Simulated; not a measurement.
# ZrSeS: a trial structure relaxed, part 2 of 2

Aim: relax a trial structure of ZrSeS and see where it ends.

DFT PBE, scalar-relativistic, plane waves, PAW.

## (4) Spin check on a coarse mesh

The input, input.yaml:

```yaml
crystal:
  lattice:
    - [3.8759316104, 0.0, 0.0]
    - [0.0, 3.8759316104, 0.0]
    - [0.0, 0.0, 4.9048008205]
  atoms:
    - { symbol: Zr, position: [0.0, 0.0, 0.5], spin: 1.0 }
    - { symbol: Se, position: [0.5, 0.5, 0.5] }
    - { symbol: S, position: [0.0, 0.0, 0.0] }
basis:
  ecutwfc: 420
kpoints:
  mp_grid: { grid: [4, 4, 4] }
hamiltonian:
  xc: pbe
scf:
  occupations: { method: gaussian, width: 0.1 }
  lower_state_search: "off"
output:
  forces: true
  stress: true
  eigenvalues: true
  populations: true
magnetization:
  spin_polarized: true
```

Run with:

```sh
> dft run input.yaml --threads 1 --pin off --max-ram 2560MiB --backend cpu --events-out ev --progress --plain --runs-dir out
```

The log of the run:

```text
[... 52 lines left out ...]
SCF 1 converged in 16 iterations: F = -10558.195166 eV  dr2 = 3.25e-11
SCF converged after 16 iterations
Magnetization: 0.0000 μB (17.0000 up, 17.0000 down)
Absolute magnetization: 0.0000 μB (∫|ρ↑−ρ↓|, with the PAW one-centre terms)
Spin contamination: 0.0000 ħ² per cell (⟨S²⟩ above its minimum at these occupations)
Per-site moments (μB) at R_I (Å): [(-1.022893319410273e-7, 1.011615169228125), (2.2038741782328815e-6, 1.1305377291157686), (9.684742273456516e-7, 1.011615169228125)]
Free energy (F): -10558.195166 eV
Harris-Foulkes:  -10558.195166 eV  (|F-HF|=6.37e-11)
Internal energy: -10558.187608 eV  (E = F + TS)
E sigma→0 (E₀):  -10558.191387 eV
Entropy (-TS):   -0.007558 eV (-2.519 meV/atom)
Fermi energy:    7.891314 eV
--- Per-component energies (eV) ---
  E_band       = -550.770226
  E_kinetic    = 557.835247
  E_local      = -3808.367271  (includes V_loc(G=0)·N_el)
  E_nonlocal   = -489.653229
  E_hartree    = 1715.481283
  E_xc         = -363.174910
  E_vxc        = -376.737933  (∫ρ·V_xc dr)
  E_paw        = -5464.655534  (= ΣΔE_a)
  E_vpaw       = 135.191043  (= ΣTr[D̂ρ^β])
  E_aug_tail   = -0.000564  (compensation charges beyond the density's cutoff)
  E_ewald      = -2705.652630
  E_smearing   = -0.007558  (= −TS)
  E_closure    = -0.000000  (closes the sum)
  Σ components = -10558.195166   (vs F -10558.195166, Δ=0.00e0)
--- Forces (eV/Å), atoms counted from 1 ---
  atom   1  Zr     0.00000000     0.00000000     0.00000000
  atom   2  Se     0.00000000    -0.00000000    -0.00000000
  atom   3  S     -0.00000000     0.00000000     0.00000000
  max |Σ_I F_I| component: 5.58e-29 eV/Å
--- Stress (GPa, compression-positive) ---
        0.703354       0.000000      -0.000000
        0.000000       0.703354       0.000000
       -0.000000       0.000000      -0.830036
  P = ⅓ Tr σ = 0.1922 GPa (1.922 kbar)
--- Band table (eV; the first three rows and the last of 36) ---
  k-point 0 ↑: bands = ["-41.7741", "-39.6248", "-39.6117", "-39.5394", "-39.5394", "-39.5205", "-19.8311", "-19.8311", "-19.6666", "-5.5268", "-3.7354", "4.8873", "5.8382", "5.8382", "6.6698", "7.8340", "7.8910", "7.8910", "8.5926", "9.0059", "9.0059", "10.0723"]
  k-point 1 ↑: bands = ["-41.7739", "-39.6248", "-39.6117", "-39.5394", "-39.5394", "-39.5205", "-19.8308", "-19.8308", "-19.6793", "-5.4481", "-3.5445", "4.2959", "5.9121", "5.9121", "6.5764", "6.7045", "7.0071", "7.0071", "8.6026", "10.3398", "10.3398", "10.5419"]
  k-point 2 ↑: bands = ["-41.7738", "-39.6248", "-39.6117", "-39.5394", "-39.5394", "-39.5205", "-19.8306", "-19.8306", "-19.6919", "-5.3756", "-3.3145", "3.6153", "5.9420", "6.0889", "6.0889", "6.4243", "6.4243", "6.7401", "8.6128", "10.6891", "11.4333", "11.4333"]
  k-point 17 ↓: bands = ["-41.7668", "-39.6217", "-39.6109", "-39.5395", "-39.5395", "-39.5213", "-19.9077", "-19.9077", "-19.6765", "-4.9084", "-2.8755", "3.8492", "4.4005", "4.4005", "5.0829", "5.0829", "6.3130", "10.4104", "10.5406", "10.7047", "10.8332", "10.8332"]
--- Löwdin populations: 3 sites ---
  site symbol       q [e]    m [muB]
     0     Zr     11.2718    -0.0000
     1     Se     16.2630     0.0000
     2      S      6.3618     0.0000
  spilling = 0.003040 (of n_electrons = 34.000000)
```

Run time: 13 s. Hardware: 1 thread of AMD EPYC (Zen 3), shared host; peak memory 0.4 GiB.

By site:

```
atom  Löwdin electrons
 Zr1             11.27
 Se2             16.26
  S3              6.36
```

The same cell is solved with trial moments on Zr. The largest site moment that stays is 0.00 μB and the cell's total 0.00 μB. The workflow keeps spin only above 0.25 μB on a site, so the next run goes without spin.

## (5) Final relaxation

The end of the coarse run is made exact in the group found at a tolerance of 0.06 Å and reduced to its primitive cell.

The input, input.yaml:

```yaml
crystal:
  lattice:
    - [3.8759316104, 0.0, 0.0]
    - [0.0, 3.8759316104, 0.0]
    - [0.0, 0.0, 4.9048008205]
  atoms:
    - { symbol: Zr, position: [0.0, 0.0, 0.5] }
    - { symbol: Se, position: [0.5, 0.5, 0.5] }
    - { symbol: S, position: [0.0, 0.0, 0.0] }
basis:
  ecutwfc: 420
kpoints:
  mp_grid: { grid: [12, 12, 10] }
hamiltonian:
  xc: pbe
scf:
  occupations: { method: gaussian, width: 0.1 }
output:
  forces: true
  stress: true
  eigenvalues: true
relax:
  adjacent_minimum: "off"
  f_tol: 0.01
  max_steps: 80
  cell: { stress_tol: 0.05 }
```

Run with:

```sh
> dft run input.yaml --threads 1 --pin off --max-ram 2560MiB --backend cpu --events-out ev --progress --plain --runs-dir out
```

The log of the run:

```text
Warning: RAYON_NUM_THREADS=1 ignored (pool sized by the plan → 1); use --threads N
[... 10 set-up lines as earlier in the session ...]
Crystal: 3 atoms, lattice volume = 73.684 Å³
Basis set: ecut = 420 eV, 1457 PW (Γ), exchange–correlation on 54×54×72 points (8 copies of the dense FFT grid, shifted against one another)
Bands: 21, of which v1, the nominal top of the filled ones, is band 17 counted from 1 (16 counted from 0)
Symmetry: 16 space group operations
Space group: P4/mmm (ITA 123), of the structure as read, at distance tolerance 4.2e-5 Å
k-points: 168 of 1440
[... 10 set-up lines as earlier in the session ...]
SCF iter   1: F=—  HF=-10558.227769 eV  |F-HF|=—  |Δ(HF+E_count)|=         —  Δρ=3.44e-3  dr2=1.95e-2  ethr=1.77e-3  ⟨swp⟩=5.2  Hψ=16012  notcnv=0
preconditioner: auto → LDOS  [metal: Δε(μ)=0.008 eV  Ē_g=7.173 eV  σ=0.100 eV  W_gap=0.04  n_scr=18 (ndim 8)  ℏωp=17.3 eV  f_vac=0.035  D(μ)=1.57/eV (n_scr^D=6)  β→1.0]
SCF iter   2: F=—  HF=-10558.226644 eV  |F-HF|=—  |Δ(HF+E_count)|=   1.13e-3  Δρ=2.55e-3  dr2=9.79e-3  ethr=5.74e-5  ⟨swp⟩=2.0  Hψ=6135  notcnv=0
SCF iter   3: F=—  HF=-10558.224747 eV  |F-HF|=—  |Δ(HF+E_count)|=   1.90e-3  Δρ=2.50e-4  dr2=8.43e-5  ethr=2.88e-5  ⟨swp⟩=2.0  Hψ=4346  notcnv=0
SCF iter   4: F=—  HF=-10558.224882 eV  |F-HF|=—  |Δ(HF+E_count)|=   1.35e-4  Δρ=8.85e-5  dr2=8.19e-6  ethr=2.48e-7  ⟨swp⟩=2.1  Hψ=6338  notcnv=0
SCF iter   5: F=—  HF=-10558.224881 eV  |F-HF|=—  |Δ(HF+E_count)|=   1.33e-6  Δρ=3.50e-5  dr2=2.01e-6  ethr=2.41e-8  ⟨swp⟩=2.0  Hψ=6112  notcnv=0
SCF iter   6: F=—  HF=-10558.224880 eV  |F-HF|=—  |Δ(HF+E_count)|=   9.29e-7  Δρ=1.24e-5  dr2=1.27e-7  ethr=5.91e-9  ⟨swp⟩=2.0  Hψ=6171  notcnv=0
SCF iter   7: F=-10558.224880 eV  HF=-10558.224880 eV  |F-HF|=3.20e-9  |Δ(HF+E_count)|=   1.00e-8  Δρ=1.77e-6  dr2=4.13e-9  ethr=2.94e-10  ⟨swp⟩=4.0  Hψ=11710  notcnv=0
SCF 1 converged in 7 iterations: F = -10558.224880 eV  dr2 = 4.13e-9
relax step   1: F+E_penalty+E_count = -10558.22487978 eV  Δ(F+E_penalty+E_count) = +0.000e0 eV  max|allowed force component| = 4.404e-29 eV/Å  Δτ_max = 0.0000 Å  P = +0.008 GPa  Ω = 73.684 Å³  (7 SCF iters, dr2 threshold 1.00e-7 eV, accepted)
Crystal: 3 atoms, lattice volume = 74.124 Å³
Basis set: ecut = 420 eV, 1465 PW (Γ), exchange–correlation on 54×54×72 points (8 copies of the dense FFT grid, shifted against one another)
[... 2 set-up lines as earlier in the session ...]
iter 1 solved again at ethr=4.45e-6 eV; its pass at ethr=3.10e-3 eV (dr2=1.51e-3 eV) is discarded
SCF iter   1: F=—  HF=-10558.226148 eV  |F-HF|=—  |Δ(HF+E_count)|=         —  Δρ=9.61e-4  dr2=1.52e-3  ethr=4.45e-6  ⟨swp⟩=1.9  Hψ=19975  notcnv=0
preconditioner: auto → LDOS  [metal: Δε(μ)=0.009 eV  Ē_g=7.216 eV  σ=0.100 eV  W_gap=0.05  n_scr=18 (ndim 8)  ℏωp=17.3 eV  f_vac=0.035  D(μ)=1.23/eV (n_scr^D=6)  β→1.0]
SCF iter   2: F=—  HF=-10558.226189 eV  |F-HF|=—  |Δ(HF+E_count)|=   4.03e-5  Δρ=1.06e-3  dr2=2.13e-3  ethr=4.45e-6  ⟨swp⟩=2.0  Hψ=5108  notcnv=0
SCF iter   3: F=—  HF=-10558.225790 eV  |F-HF|=—  |Δ(HF+E_count)|=   3.98e-4  Δρ=1.44e-4  dr2=3.66e-5  ethr=4.45e-6  ⟨swp⟩=2.0  Hψ=4571  notcnv=0
SCF iter   4: F=—  HF=-10558.225925 eV  |F-HF|=—  |Δ(HF+E_count)|=   1.34e-4  Δρ=2.37e-5  dr2=6.71e-7  ethr=1.08e-7  ⟨swp⟩=2.2  Hψ=4915  notcnv=0
SCF iter   5: F=-10558.225925 eV  HF=-10558.225925 eV  |F-HF|=2.02e-7  |Δ(HF+E_count)|=   1.94e-7  Δρ=8.92e-6  dr2=1.42e-7  ethr=8.82e-10  ⟨swp⟩=5.0  Hψ=15423  notcnv=0
SCF 2 converged in 5 iterations: F = -10558.225925 eV  dr2 = 1.42e-7
relax step   2: F+E_penalty+E_count = -10558.22592461 eV  Δ(F+E_penalty+E_count) = -1.045e-3 eV  max|allowed force component| = 6.820e-31 eV/Å  Δτ_max = 0.0000 Å  P = -0.170 GPa  Ω = 74.124 Å³  energy of the carried Pulay correction = -2.898e-5 eV  (5 SCF iters, dr2 threshold 3.00e-7 eV, accepted)
Crystal: 3 atoms, lattice volume = 73.866 Å³
iter 1 solved again at ethr=9.24e-7 eV; its pass at ethr=3.10e-3 eV (dr2=3.14e-4 eV) is discarded
SCF iter   1: F=—  HF=-10558.226274 eV  |F-HF|=—  |Δ(HF+E_count)|=         —  Δρ=4.05e-4  dr2=3.20e-4  ethr=9.24e-7  ⟨swp⟩=2.0  Hψ=19512  notcnv=0
preconditioner: auto → LDOS  [metal: Δε(μ)=0.009 eV  Ē_g=7.209 eV  σ=0.100 eV  W_gap=0.05  n_scr=18 (ndim 8)  ℏωp=17.3 eV  f_vac=0.035  D(μ)=1.29/eV (n_scr^D=6)  β→1.0]
SCF iter   2: F=—  HF=-10558.226286 eV  |F-HF|=—  |Δ(HF+E_count)|=   1.15e-5  Δρ=4.73e-4  dr2=4.17e-4  ethr=9.24e-7  ⟨swp⟩=2.0  Hψ=5080  notcnv=0
SCF iter   3: F=—  HF=-10558.226205 eV  |F-HF|=—  |Δ(HF+E_count)|=   8.03e-5  Δρ=2.96e-5  dr2=1.49e-6  ethr=9.24e-7  ⟨swp⟩=2.0  Hψ=4415  notcnv=0
SCF iter   4: F=—  HF=-10558.226345 eV  |F-HF|=—  |Δ(HF+E_count)|=   1.39e-4  Δρ=1.20e-5  dr2=2.44e-7  ethr=8.82e-10  ⟨swp⟩=6.2  Hψ=16246  notcnv=0
SCF iter   5: F=-10558.226345 eV  HF=-10558.226345 eV  |F-HF|=7.21e-8  |Δ(HF+E_count)|=   1.51e-8  Δρ=5.67e-6  dr2=5.90e-8  ethr=7.18e-10  ⟨swp⟩=2.2  Hψ=13272  notcnv=0
SCF 3 converged in 5 iterations: F = -10558.226345 eV  dr2 = 5.90e-8
relax step   3: F+E_penalty+E_count = -10558.22634469 eV  Δ(F+E_penalty+E_count) = -4.201e-4 eV  max|allowed force component| = 2.235e-30 eV/Å  Δτ_max = 0.0000 Å  P = +0.019 GPa  Ω = 73.866 Å³  energy of the carried Pulay correction = -8.177e-6 eV  (5 SCF iters, dr2 threshold 3.00e-7 eV, accepted)
Initial wavefunctions: pseudopotential atomic-orbital guess (no wavefunctions were taken with the density)
iter 1 solved again at ethr=1.87e-7 eV; its pass at ethr=3.10e-3 eV (dr2=6.35e-5 eV) is discarded
SCF iter   1: F=—  HF=-10558.226054 eV  |F-HF|=—  |Δ(HF+E_count)|=         —  Δρ=1.01e-4  dr2=2.25e-7  ethr=1.87e-7  ⟨swp⟩=3.1  Hψ=24143  notcnv=0
preconditioner: auto → LDOS  [metal: Δε(μ)=0.008 eV  Ē_g=7.216 eV  σ=0.100 eV  W_gap=0.05  n_scr=18 (ndim 8)  ℏωp=17.3 eV  f_vac=0.035  D(μ)=1.26/eV (n_scr^D=6)  β→1.0]
SCF iter   2: F=—  HF=-10558.226355 eV  |F-HF|=—  |Δ(HF+E_count)|=   3.00e-4  Δρ=4.15e-6  dr2=1.49e-8  ethr=6.62e-10  ⟨swp⟩=2.0  Hψ=6397  notcnv=0
SCF iter   3: F=—  HF=-10558.226355 eV  |F-HF|=—  |Δ(HF+E_count)|=   2.84e-8  Δρ=2.56e-6  dr2=9.17e-9  ethr=4.38e-11  ⟨swp⟩=2.0  Hψ=6382  notcnv=0
SCF iter   4: F=—  HF=-10558.226355 eV  |F-HF|=—  |Δ(HF+E_count)|=   5.39e-9  Δρ=1.31e-6  dr2=1.51e-9  ethr=2.70e-11  ⟨swp⟩=2.6  Hψ=6360  notcnv=0
SCF iter   5: F=—  HF=-10558.226355 eV  |F-HF|=—  |Δ(HF+E_count)|=   1.15e-8  Δρ=5.18e-7  dr2=4.73e-10  ethr=4.43e-12  ⟨swp⟩=2.0  Hψ=6139  notcnv=0
SCF iter   6: F=-10558.226355 eV  HF=-10558.226355 eV  |F-HF|=1.46e-11  |Δ(HF+E_count)|=  1.46e-11  Δρ=1.19e-7  dr2=1.22e-11  ethr=1.00e-12  ⟨swp⟩=4.5  Hψ=17464  notcnv=0
SCF 4 converged in 6 iterations: F = -10558.226355 eV  dr2 = 1.22e-11
relax step   4: F+E_penalty+E_count = -10558.22635496 eV  Δ(F+E_penalty+E_count) = -1.026e-5 eV  max|allowed force component| = 1.906e-30 eV/Å  Δτ_max = 0.0000 Å  P = +0.019 GPa  Ω = 73.866 Å³  stress off target by 3.35e-2 GPa  SCF on the basis re-selected at this cell (its energy is not comparable with the rows above)  (6 SCF iters)
basis re-selected at this cell: Δ(F+E_penalty+E_count) = -1.026e-5 eV, ΔP = -0.000 GPa vs the last step (what re-selecting the basis moved, of the pressure what is left beyond the Pulay correction that the steps carried, after the strain that the cell walked since its last selection, with what the two solves' SCF thresholds leave and, on support functions, any second-order correction that the steps lacked; it is no measure of the basis error at this ecutwfc). This SCF's stress stands 3.35e-2 GPa from its target on what of the cell is left free (relax.cell.stress_tol is 5.00e-2 GPa) and its largest allowed force component is 1.91e-30 eV/Å (relax.f_tol is 1.00e-2 eV/Å): within both
SCF converged after 6 iterations
Free energy (F): -10558.226355 eV
Harris-Foulkes:  -10558.226355 eV  (|F-HF|=1.46e-11)
Internal energy: -10558.220032 eV  (E = F + TS)
E sigma→0 (E₀):  -10558.223194 eV
Entropy (-TS):   -0.006323 eV (-2.108 meV/atom)
Fermi energy:    7.811978 eV
--- Per-component energies (eV) ---
  E_band       = -551.283705
  E_kinetic    = 557.715771
  E_local      = -3803.898772  (includes V_loc(G=0)·N_el)
  E_nonlocal   = -489.400521
  E_hartree    = 1712.979172
  E_xc         = -363.090855
  E_vxc        = -376.630255  (∫ρ·V_xc dr)
  E_paw        = -5464.785636  (= ΣΔE_a)
  E_vpaw       = 134.972188  (= ΣTr[D̂ρ^β])
  E_aug_tail   = -0.000567  (compensation charges beyond the density's cutoff)
  E_ewald      = -2707.738623
  E_smearing   = -0.006323  (= −TS)
  E_closure    = -0.000000  (closes the sum)
  Σ components = -10558.226355   (vs F -10558.226355, Δ=0.00e0)
--- Forces (eV/Å), atoms counted from 1 ---
  atom   1  Zr    -0.00000000    -0.00000000     0.00000000
  atom   2  Se    -0.00000000    -0.00000000     0.00000000
  atom   3  S      0.00000000    -0.00000000     0.00000000
  max |Σ_I F_I| component: 3.75e-30 eV/Å
--- Stress (GPa, compression-positive) ---
        0.011372      -0.000000      -0.000000
       -0.000000       0.011372      -0.000000
       -0.000000      -0.000000       0.033453
  P = ⅓ Tr σ = 0.0187 GPa (0.187 kbar)
--- Band table (eV; the first three rows and the last of 168) ---
  k-point 0: bands = ["-41.7047", "-39.6666", "-39.6536", "-39.5937", "-39.5937", "-39.5784", "-19.7546", "-19.7546", "-19.6303", "-5.5313", "-3.8114", "4.8745", "5.8120", "5.8120", "6.7372", "7.7821", "7.8114", "7.8114", "8.6526", "9.0166", "9.0166"]
  k-point 1: bands = ["-41.7047", "-39.6666", "-39.6536", "-39.5937", "-39.5937", "-39.5784", "-19.7546", "-19.7546", "-19.6329", "-5.5147", "-3.7770", "4.7649", "5.8233", "5.8233", "6.7442", "7.4403", "7.5602", "7.5602", "8.6547", "9.3504", "9.3504"]
  k-point 2: bands = ["-41.7046", "-39.6666", "-39.6536", "-39.5937", "-39.5937", "-39.5784", "-19.7544", "-19.7544", "-19.6397", "-5.4724", "-3.6809", "4.4600", "5.8585", "5.8585", "6.7627", "6.8152", "7.1395", "7.1395", "8.6602", "10.0006", "10.0006"]
  k-point 167: bands = ["-41.6977", "-39.6635", "-39.6528", "-39.5937", "-39.5937", "-39.5792", "-19.8289", "-19.8289", "-19.6424", "-4.9121", "-2.9521", "3.7772", "4.4135", "4.4135", "5.0218", "5.0218", "6.2619", "10.4551", "10.5525", "10.7226", "10.8847"]
--- Relaxed structure (3 steps of the walk, 3 accepted, 1 SCFs on fresh bases) ---
  F+E_penalty+E_count = -10558.22635496 eV   max|allowed force component| = 1.906e-30 eV/Å   (the final SCF, on the basis selected at the relaxed cell)
  cell:  # Å, volume = 73.8664 Å³
    - [3.8875156956181423, -1.756224963315326e-35, -3.5611373513562253e-34]
    - [1.60494617934658e-34, 3.8875156956181423, -1.1128554222988204e-34]
    - [-2.253222084205278e-34, -1.4082638026282986e-34, 4.887677614605748]
  atoms:
    - { symbol: Zr, position: [-2.4492930555761466e-35, -6.628497897804887e-35, 0.49999999999999994] }
    - { symbol: Se, position: [0.49999999999999994, 0.49999999999999994, 0.49999999999999994] }
    - { symbol: S, position: [1.187039749817365e-35, -9.11418460948172e-35, -1.912183172568599e-35] }
```

It took 1.9 min on 1 thread of AMD EPYC (Zen 3), shared host; peak memory 0.56 GiB.

The steps of the relaxation:

| step | E - E(step 1) (eV/cell) | largest force component (eV/Å) | pressure (GPa) | volume (Å³) |
| --- | --- | --- | --- | --- |
| 1 | 0.0000 | 0.0000 | 0.01 | 73.68 |
| 2 | -0.0010 | 0.0000 | -0.17 | 74.12 |
| 3 | -0.0015 | 0.0000 | 0.02 | 73.87 |
| 4 | -0.0015 | 0.0000 | 0.02 | 73.87 |

Step 1 is the start. Step 4 repeats the geometry before it on a plane-wave basis chosen anew for that cell, so its energy need not be comparable with the rows above.

|  | before | after | change |
| --- | --- | --- | --- |
| a (Å) | 3.876 | 3.888 | +0.3 % |
| b (Å) | 3.876 | 3.888 | +0.3 % |
| c (Å) | 4.905 | 4.888 | -0.3 % |
| volume (Å³/atom) | 24.56 | 24.62 | +0.2 % |
| shortest distance (Å) | 2.452 | 2.444 | -0.3 % |
| space group (0.01 Å) | P4/mmm | P4/mmm | same |

Forces and stress were held to the start's 16 operations: a distortion of lower symmetry was not tested.

## (6) Summary of results

This closing draws on all 2 parts. Changes of volume or cell count from the first structure of part 1.

| quantity | value |
| --- | --- |
| symmetry at the end (tolerance 0.05 Å) | space group P4/mmm (No. 123) |
| conventional cell | a = 3.888 Å, b = 3.888 Å, c = 4.888 Å, α = 90.00°, β = 90.00°, γ = 90.00° |
| volume | 24.62 Å³/atom |
| energy over the elements | -1.08 eV/atom |
| gap on the mesh | none (metal) |

In words: The symmetry goes from space group Cmmm (No. 65) to space group P4/mmm (No. 123), and the volume per atom shrinks by 4.3 % from the first guess. It lies below the elements, which doesn't yet make it stable: competing phases were not computed in this session. No finished test with a distortion of lower symmetry is shown, so the end may be a saddle point. Other magnetic orders were not searched.
